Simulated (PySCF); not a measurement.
# C4H6BF: core binding energies at several levels of theory, part 3 of 4

PySCF 2.14.0. Atoms count from 0. Earlier steps stand in the parts before.

## 7. Core holes by ΔSCF: SCAN, X2C

Job settings and geometry (Å):

```
{"job": {"kind": "xps", "basis": "pcX-1"}, "charge": 0, "multiplicity": 1}
B      2.116529     0.108368     0.172544
C      0.599684     0.055274     0.057296
C     -0.388344     0.935156     0.357796
F     -0.378174     2.148314     0.845205
C     -1.556105     0.108147    -0.045697
C     -0.465480    -0.943614    -0.412833
H      2.643800     1.097270     0.627084
H      2.803872    -0.822412    -0.181937
H     -2.244335    -0.171539     0.768138
H     -2.146182     0.505849    -0.887295
H     -0.427086    -1.193982    -1.483935
H     -0.521818    -1.874566     0.171225
```

Level: delta-SCF UKS SCAN, pcX-1 on the ionised atom, pcseg-1 elsewhere, spin-free X2C.

Output:

```text
ground state, core basis on atom 0 (B), 124 functions
  cycle   1  E = -280.55609587  |g| = 5.38e-01
  cycle   2  E = -280.38082235  |g| = 9.52e-01
  cycle   3  E = -280.61253756  |g| = 2.52e-01
  cycle   4  E = -280.62910776  |g| = 5.76e-02
  cycle   5  E = -280.62972530  |g| = 2.14e-02
  cycle   6  E = -280.62981085  |g| = 8.79e-03
  cycle   7  E = -280.62982796  |g| = 2.54e-03
  cycle   8  E = -280.62982878  |g| = 5.05e-04
  cycle   9  E = -280.62982868  |g| = 2.22e-04
  E(ground) = -280.63465929 Eh
hole in B 1s of atom 0
  cycle   1  E = -273.03428084  |g| = 1.15e+00
  cycle   2  E = -271.79435301  |g| = 1.73e+00
  cycle   3  E = -273.26815931  |g| = 5.10e-01
  cycle   4  E = -273.35864576  |g| = 3.94e-01
  cycle   5  E = -273.45496281  |g| = 7.29e-02
  cycle   6  E = -273.45753661  |g| = 4.90e-02
  cycle   7  E = -273.45933935  |g| = 2.72e-02
  cycle   8  E = -273.46016564  |g| = 2.50e-02
  cycle   9  E = -273.46093275  |g| = 1.84e-02
  cycle  10  E = -273.46148259  |g| = 6.36e-03
  cycle  11  E = -273.46150550  |g| = 2.82e-03
  cycle  12  E = -273.46151328  |g| = 2.16e-03
  cycle  13  E = -273.46151596  |g| = 5.65e-04
  cycle  14  E = -273.46151698  |g| = 3.32e-04
  E(ion) = -273.46680386 Eh   <S^2> = 1.0798   hole on atom = 1.000   binding energy = 195.047 eV
ground state, core basis on atom 1 (C), 124 functions
  cycle   1  E = -280.63217099  |g| = 3.44e-02
  cycle   2  E = -280.63162377  |g| = 5.63e-02
  cycle   3  E = -280.63234764  |g| = 1.39e-02
  cycle   4  E = -280.63239445  |g| = 5.94e-03
  cycle   5  E = -280.63240422  |g| = 1.27e-03
  cycle   6  E = -280.63240466  |g| = 3.59e-04
  E(ground) = -280.63633585 Eh
hole in C 1s of atom 1
  cycle   1  E = -269.39483364  |g| = 1.52e+00
  cycle   2  E = -268.40710805  |g| = 2.02e+00
  cycle   3  E = -269.84902647  |g| = 5.49e-01
  cycle   4  E = -269.92389288  |g| = 3.66e-01
  cycle   5  E = -269.96834578  |g| = 9.98e-02
  cycle   6  E = -269.97186640  |g| = 3.36e-02
  cycle   7  E = -269.97244230  |g| = 7.75e-03
  cycle   8  E = -269.97248114  |g| = 4.86e-03
  cycle   9  E = -269.97249900  |g| = 1.85e-03
  cycle  10  E = -269.97250704  |g| = 7.65e-04
  cycle  11  E = -269.97250618  |g| = 2.43e-04
  E(ion) = -269.97630702 Eh   <S^2> = 0.7811   hole on atom = 1.000   binding energy = 290.074 eV
ground state, core basis on atom 2 (C), 124 functions
  cycle   1  E = -280.63070311  |g| = 4.83e-02
  cycle   2  E = -280.62865361  |g| = 9.82e-02
  cycle   3  E = -280.63112258  |g| = 1.68e-02
  cycle   4  E = -280.63120579  |g| = 5.11e-03
  cycle   5  E = -280.63120954  |g| = 1.57e-03
  cycle   6  E = -280.63120987  |g| = 4.45e-04
  E(ground) = -280.63552426 Eh
hole in C 1s of atom 2
  cycle   1  E = -269.27598226  |g| = 1.51e+00
  cycle   2  E = -265.23460522  |g| = 2.86e+00
  cycle   3  E = -268.47215087  |g| = 1.59e+00
  cycle   4  E = -269.75283368  |g| = 5.36e-01
  cycle   5  E = -269.84435673  |g| = 1.67e-01
  cycle   6  E = -269.85655536  |g| = 5.05e-02
  cycle   7  E = -269.85797979  |g| = 2.15e-02
  cycle   8  E = -269.85832230  |g| = 1.18e-02
  cycle   9  E = -269.85851967  |g| = 6.65e-03
  cycle  10  E = -269.85866488  |g| = 5.04e-03
  cycle  11  E = -269.85871189  |g| = 1.75e-03
  cycle  12  E = -269.85871556  |g| = 8.70e-04
  cycle  13  E = -269.85871771  |g| = 5.97e-04
  cycle  14  E = -269.85871812  |g| = 1.33e-04
  E(ion) = -269.86335474 Eh   <S^2> = 0.8590   hole on atom = 1.000   binding energy = 293.126 eV
ground state, core basis on atom 3 (F), 124 functions
  cycle   1  E = -280.62948989  |g| = 4.34e-02
  cycle   2  E = -280.62861028  |g| = 6.50e-02
  cycle   3  E = -280.62963605  |g| = 1.91e-02
  cycle   4  E = -280.62971705  |g| = 1.24e-02
  cycle   5  E = -280.62975000  |g| = 1.54e-03
  cycle   6  E = -280.62975007  |g| = 4.36e-04
  E(ground) = -280.63479328 Eh
hole in F 1s of atom 3
  cycle   1  E = -254.23725479  |g| = 2.57e+00
  cycle   2  E = -253.43426588  |g| = 2.44e+00
  cycle   3  E = -254.58527561  |g| = 9.46e-01
  cycle   4  E = -254.91137288  |g| = 6.36e-01
  cycle   5  E = -255.12553731  |g| = 1.02e-01
  cycle   6  E = -255.12819868  |g| = 7.06e-02
  cycle   7  E = -255.13092621  |g| = 7.57e-03
  cycle   8  E = -255.13097029  |g| = 3.04e-03
  cycle   9  E = -255.13098879  |g| = 2.41e-03
  cycle  10  E = -255.13100440  |g| = 2.24e-03
  cycle  11  E = -255.13103256  |g| = 2.14e-03
  cycle  12  E = -255.13110849  |g| = 1.51e-03
  cycle  13  E = -255.13112288  |g| = 8.09e-04
  cycle  14  E = -255.13112783  |g| = 6.89e-04
  cycle  15  E = -255.13112866  |g| = 2.43e-04
  E(ion) = -255.14246524 Eh   <S^2> = 0.7739   hole on atom = 1.000   binding energy = 693.682 eV
ground state, core basis on atom 4 (C), 124 functions
  cycle   1  E = -280.63175722  |g| = 3.70e-02
  cycle   2  E = -280.63153220  |g| = 4.78e-02
  cycle   3  E = -280.63197835  |g| = 9.16e-03
  cycle   4  E = -280.63198400  |g| = 7.65e-03
  cycle   5  E = -280.63199973  |g| = 1.29e-03
  cycle   6  E = -280.63200018  |g| = 4.23e-04
  E(ground) = -280.63533990 Eh
hole in C 1s of atom 4
  cycle   1  E = -269.36016357  |g| = 1.51e+00
  cycle   2  E = -268.36970720  |g| = 2.00e+00
  cycle   3  E = -269.79424354  |g| = 5.05e-01
  cycle   4  E = -269.81186030  |g| = 4.51e-01
  cycle   5  E = -269.91815110  |g| = 1.16e-01
  cycle   6  E = -269.92241800  |g| = 6.42e-02
  cycle   7  E = -269.92390375  |g| = 9.39e-03
  cycle   8  E = -269.92395700  |g| = 4.12e-03
  cycle   9  E = -269.92397280  |g| = 1.97e-03
  cycle  10  E = -269.92397812  |g| = 1.13e-03
  cycle  11  E = -269.92398154  |g| = 6.87e-04
  cycle  12  E = -269.92398430  |g| = 5.10e-04
  cycle  13  E = -269.92398605  |g| = 3.67e-04
  E(ion) = -269.92701474 Eh   <S^2> = 0.7706   hole on atom = 1.000   binding energy = 291.388 eV
ground state, core basis on atom 5 (C), 124 functions
  cycle   1  E = -280.63164289  |g| = 4.56e-02
  cycle   2  E = -280.63122293  |g| = 5.98e-02
  cycle   3  E = -280.63209280  |g| = 6.54e-03
  cycle   4  E = -280.63208509  |g| = 7.98e-03
  cycle   5  E = -280.63210460  |g| = 1.19e-03
  cycle   6  E = -280.63210378  |g| = 3.58e-04
  E(ground) = -280.63519018 Eh
hole in C 1s of atom 5
  cycle   1  E = -269.36985501  |g| = 1.51e+00
  cycle   2  E = -268.50528628  |g| = 1.94e+00
  cycle   3  E = -269.85338937  |g| = 4.40e-01
  cycle   4  E = -269.87559564  |g| = 3.70e-01
  cycle   5  E = -269.93404349  |g| = 7.44e-02
  cycle   6  E = -269.93653505  |g| = 1.48e-02
  cycle   7  E = -269.93665984  |g| = 7.42e-03
  cycle   8  E = -269.93668845  |g| = 4.22e-03
  cycle   9  E = -269.93670056  |g| = 1.55e-03
  cycle  10  E = -269.93670293  |g| = 9.16e-04
  cycle  11  E = -269.93670449  |g| = 3.55e-04
  E(ion) = -269.93969695 Eh   <S^2> = 0.7709   hole on atom = 1.000   binding energy = 291.039 eV
```

Wall time 39 s (1 thread of Arm Neoverse V1, shared host); peak memory 0.55 GiB.

Binding energies by hole, beside the orbital energy of the ground state; the difference holds orbital relaxation and, for a density functional, its self-interaction error:

| hole | stands for | environment | ΔSCF (eV) | −ε (eV) | ⟨S²⟩ |
| --- | --- | --- | --- | --- | --- |
| B1s on B0 | B0 | boron bonded to C, 2 H | 195.05 (doubtful) | 179.7 | 1.080 |
| C1s on C1 | C1 | fully substituted alkene carbon | 290.07 | 273.4 | 0.781 |
| C1s on C2 | C2 | fully substituted alkene carbon bonded to F | 293.13 (doubtful) | 276.6 | 0.859 |
| F1s on F3 | F3 | vinylic fluorine | 693.68 | 667.7 | 0.774 |
| C1s on C4 | C4 | allylic sp3 CH2 | 291.39 | 274.4 | 0.771 |
| C1s on C5 | C5 | allylic sp3 CH2 | 291.04 | 274.1 | 0.771 |

Doubtful: the ion did not converge, its hole moved, or its ⟨S²⟩ is well above 0.75.

## 8. Core-electron binding energies: SCAN, X2C

The job, as its differences from that of step 7:

```diff
@@ -1,2 +1,2 @@
-{"job": {"kind": "xps", "basis": "pcX-1"}, "charge": 0, "multiplicity": 1}
+{"job": {"kind": "xps", "basis": "def2-TZVP"}, "charge": 0, "multiplicity": 1}
 B      2.116529     0.108368     0.172544
```

Method: delta-SCF UKS SCAN, def2-TZVP on the ionised atom, pcseg-1 elsewhere, spin-free X2C.

Output:

```text
ground state, core basis on atom 0 (B), 131 functions
  cycle   1  E = -280.56668410  |g| = 5.41e-01
  cycle   2  E = -280.38554924  |g| = 9.62e-01
  cycle   3  E = -280.62399388  |g| = 2.55e-01
  cycle   4  E = -280.64092421  |g| = 5.90e-02
  cycle   5  E = -280.64157119  |g| = 2.21e-02
  cycle   6  E = -280.64166663  |g| = 8.71e-03
  cycle   7  E = -280.64168291  |g| = 2.68e-03
  cycle   8  E = -280.64168444  |g| = 5.14e-04
  cycle   9  E = -280.64168487  |g| = 2.28e-04
  E(ground) = -280.64645810 Eh
hole in B 1s of atom 0
  cycle   1  E = -273.04211398  |g| = 1.13e+00
  cycle   2  E = -271.88225603  |g| = 1.57e+00
  cycle   3  E = -273.21947270  |g| = 5.65e-01
  cycle   4  E = -273.39747990  |g| = 3.05e-01
  cycle   5  E = -273.45175593  |g| = 7.42e-02
  cycle   6  E = -273.45475887  |g| = 4.14e-02
  cycle   7  E = -273.45629701  |g| = 2.12e-02
  cycle   8  E = -273.45719765  |g| = 2.29e-02
  cycle   9  E = -273.45789904  |g| = 1.84e-02
  cycle  10  E = -273.45859976  |g| = 9.98e-03
  cycle  11  E = -273.45864575  |g| = 4.69e-03
  cycle  12  E = -273.45867074  |g| = 2.97e-03
  cycle  13  E = -273.45867571  |g| = 9.79e-04
  cycle  14  E = -273.45867767  |g| = 3.50e-04
  E(ion) = -273.46440680 Eh   <S^2> = 1.0767   hole on atom = 1.000   binding energy = 195.434 eV
ground state, core basis on atom 1 (C), 131 functions
  cycle   1  E = -280.65251797  |g| = 2.65e-02
  cycle   2  E = -280.65171084  |g| = 5.84e-02
  cycle   3  E = -280.65269457  |g| = 7.10e-03
  cycle   4  E = -280.65270602  |g| = 2.83e-03
  cycle   5  E = -280.65270859  |g| = 8.66e-04
  cycle   6  E = -280.65270833  |g| = 3.93e-04
  E(ground) = -280.65736156 Eh
hole in C 1s of atom 1
  cycle   1  E = -269.41394191  |g| = 1.48e+00
  cycle   2  E = -268.44228855  |g| = 1.89e+00
  cycle   3  E = -269.82058345  |g| = 6.04e-01
  cycle   4  E = -269.93579703  |g| = 3.39e-01
  cycle   5  E = -269.97415378  |g| = 9.75e-02
  cycle   6  E = -269.97765211  |g| = 3.38e-02
  cycle   7  E = -269.97823230  |g| = 8.09e-03
  cycle   8  E = -269.97827438  |g| = 5.09e-03
  cycle   9  E = -269.97829642  |g| = 1.97e-03
  cycle  10  E = -269.97830374  |g| = 9.48e-04
  cycle  11  E = -269.97830436  |g| = 2.79e-04
  E(ion) = -269.98240063 Eh   <S^2> = 0.7801   hole on atom = 1.000   binding energy = 290.480 eV
ground state, core basis on atom 2 (C), 131 functions
  cycle   1  E = -280.65623277  |g| = 2.92e-02
  cycle   2  E = -280.65560345  |g| = 5.77e-02
  cycle   3  E = -280.65639562  |g| = 9.83e-03
  cycle   4  E = -280.65642070  |g| = 3.78e-03
  cycle   5  E = -280.65642286  |g| = 1.25e-03
  cycle   6  E = -280.65642338  |g| = 2.96e-04
  E(ground) = -280.66149895 Eh
hole in C 1s of atom 2
  cycle   1  E = -269.30273719  |g| = 1.48e+00
  cycle   2  E = -265.29270437  |g| = 2.71e+00
  cycle   3  E = -268.41872338  |g| = 1.62e+00
  cycle   4  E = -269.76228202  |g| = 5.37e-01
  cycle   5  E = -269.85603478  |g| = 1.81e-01
  cycle   6  E = -269.86849328  |g| = 6.45e-02
  cycle   7  E = -269.87083744  |g| = 2.39e-02
  cycle   8  E = -269.87128486  |g| = 1.11e-02
  cycle   9  E = -269.87151909  |g| = 7.02e-03
  cycle  10  E = -269.87167145  |g| = 5.47e-03
  cycle  11  E = -269.87171725  |g| = 1.90e-03
  cycle  12  E = -269.87172127  |g| = 8.89e-04
  cycle  13  E = -269.87172181  |g| = 4.76e-04
  E(ion) = -269.87654965 Eh   <S^2> = 0.8601   hole on atom = 1.000   binding energy = 293.473 eV
ground state, core basis on atom 3 (F), 131 functions
  cycle   1  E = -280.69020005  |g| = 6.45e-02
  cycle   2  E = -280.68763793  |g| = 1.26e-01
  cycle   3  E = -280.69069338  |g| = 1.88e-02
  cycle   4  E = -280.69077369  |g| = 1.01e-02
  cycle   5  E = -280.69079645  |g| = 1.48e-03
  cycle   6  E = -280.69079742  |g| = 3.86e-04
  E(ground) = -280.69580959 Eh
hole in F 1s of atom 3
  cycle   1  E = -254.29171634  |g| = 2.46e+00
  cycle   2  E = -253.52777699  |g| = 2.22e+00
  cycle   3  E = -254.59105513  |g| = 9.76e-01
  cycle   4  E = -254.98824405  |g| = 5.84e-01
  cycle   5  E = -255.16479357  |g| = 1.14e-01
  cycle   6  E = -255.16890752  |g| = 6.96e-02
  cycle   7  E = -255.17152985  |g| = 7.67e-03
  cycle   8  E = -255.17157677  |g| = 3.05e-03
  cycle   9  E = -255.17159456  |g| = 2.47e-03
  cycle  10  E = -255.17161181  |g| = 2.26e-03
  cycle  11  E = -255.17164201  |g| = 2.14e-03
  cycle  12  E = -255.17171470  |g| = 1.51e-03
  cycle  13  E = -255.17173208  |g| = 8.04e-04
  cycle  14  E = -255.17173592  |g| = 6.05e-04
  cycle  15  E = -255.17173557  |g| = 2.95e-04
  E(ion) = -255.18364101 Eh   <S^2> = 0.7744   hole on atom = 1.000   binding energy = 694.221 eV
ground state, core basis on atom 4 (C), 131 functions
  cycle   1  E = -280.65154100  |g| = 9.23e-02
  cycle   2  E = -280.64814871  |g| = 1.69e-01
  cycle   3  E = -280.65278442  |g| = 1.47e-02
  cycle   4  E = -280.65283606  |g| = 5.62e-03
  cycle   5  E = -280.65284465  |g| = 1.81e-03
  cycle   6  E = -280.65284573  |g| = 4.78e-04
  E(ground) = -280.65673255 Eh
hole in C 1s of atom 4
  cycle   1  E = -269.38070879  |g| = 1.47e+00
  cycle   2  E = -268.39251052  |g| = 1.89e+00
  cycle   3  E = -269.77420989  |g| = 5.48e-01
  cycle   4  E = -269.82063781  |g| = 4.48e-01
  cycle   5  E = -269.92567920  |g| = 1.15e-01
  cycle   6  E = -269.92991526  |g| = 6.27e-02
  cycle   7  E = -269.93134039  |g| = 1.04e-02
  cycle   8  E = -269.93140254  |g| = 4.30e-03
  cycle   9  E = -269.93141963  |g| = 2.11e-03
  cycle  10  E = -269.93142538  |g| = 1.14e-03
  cycle  11  E = -269.93142950  |g| = 6.93e-04
  cycle  12  E = -269.93143132  |g| = 5.04e-04
  cycle  13  E = -269.93143335  |g| = 3.73e-04
  E(ion) = -269.93458721 Eh   <S^2> = 0.7698   hole on atom = 1.000   binding energy = 291.764 eV
ground state, core basis on atom 5 (C), 131 functions
  cycle   1  E = -280.65219524  |g| = 2.19e-02
  cycle   2  E = -280.65208302  |g| = 2.99e-02
  cycle   3  E = -280.65229426  |g| = 7.24e-03
  cycle   4  E = -280.65230384  |g| = 4.12e-03
  cycle   5  E = -280.65231091  |g| = 4.94e-04
  E(ground) = -280.65601180 Eh
hole in C 1s of atom 5
  cycle   1  E = -269.38927603  |g| = 1.47e+00
  cycle   2  E = -268.53794300  |g| = 1.82e+00
  cycle   3  E = -269.83683467  |g| = 4.85e-01
  cycle   4  E = -269.88255430  |g| = 3.66e-01
  cycle   5  E = -269.94040383  |g| = 6.97e-02
  cycle   6  E = -269.94271660  |g| = 1.57e-02
  cycle   7  E = -269.94285674  |g| = 8.23e-03
  cycle   8  E = -269.94289152  |g| = 4.28e-03
  cycle   9  E = -269.94290604  |g| = 1.53e-03
  cycle  10  E = -269.94291008  |g| = 8.62e-04
  cycle  11  E = -269.94291045  |g| = 4.50e-04
  E(ion) = -269.94599935 Eh   <S^2> = 0.7703   hole on atom = 1.000   binding energy = 291.434 eV
```

Run time: 44 s. Hardware: 1 thread of Arm Neoverse V1, shared host; peak memory 0.55 GiB.

The holes in one table. −ε is the ground-state orbital energy:

| hole | stands for | environment | ΔSCF (eV) | −ε (eV) | ⟨S²⟩ |
| --- | --- | --- | --- | --- | --- |
| B1s on B0 | B0 | boron bonded to C, 2 H | 195.43 (doubtful) | 179.9 | 1.077 |
| C1s on C1 | C1 | fully substituted alkene carbon | 290.48 | 273.4 | 0.780 |
| C1s on C2 | C2 | fully substituted alkene carbon bonded to F | 293.47 (doubtful) | 276.6 | 0.860 |
| F1s on F3 | F3 | vinylic fluorine | 694.22 | 668.0 | 0.774 |
| C1s on C4 | C4 | allylic sp3 CH2 | 291.76 | 274.4 | 0.770 |
| C1s on C5 | C5 | allylic sp3 CH2 | 291.43 | 274.1 | 0.770 |

Doubtful: the ion did not converge, its hole moved, or its ⟨S²⟩ is well above 0.75.

(Part 3 of 4 ends here.)
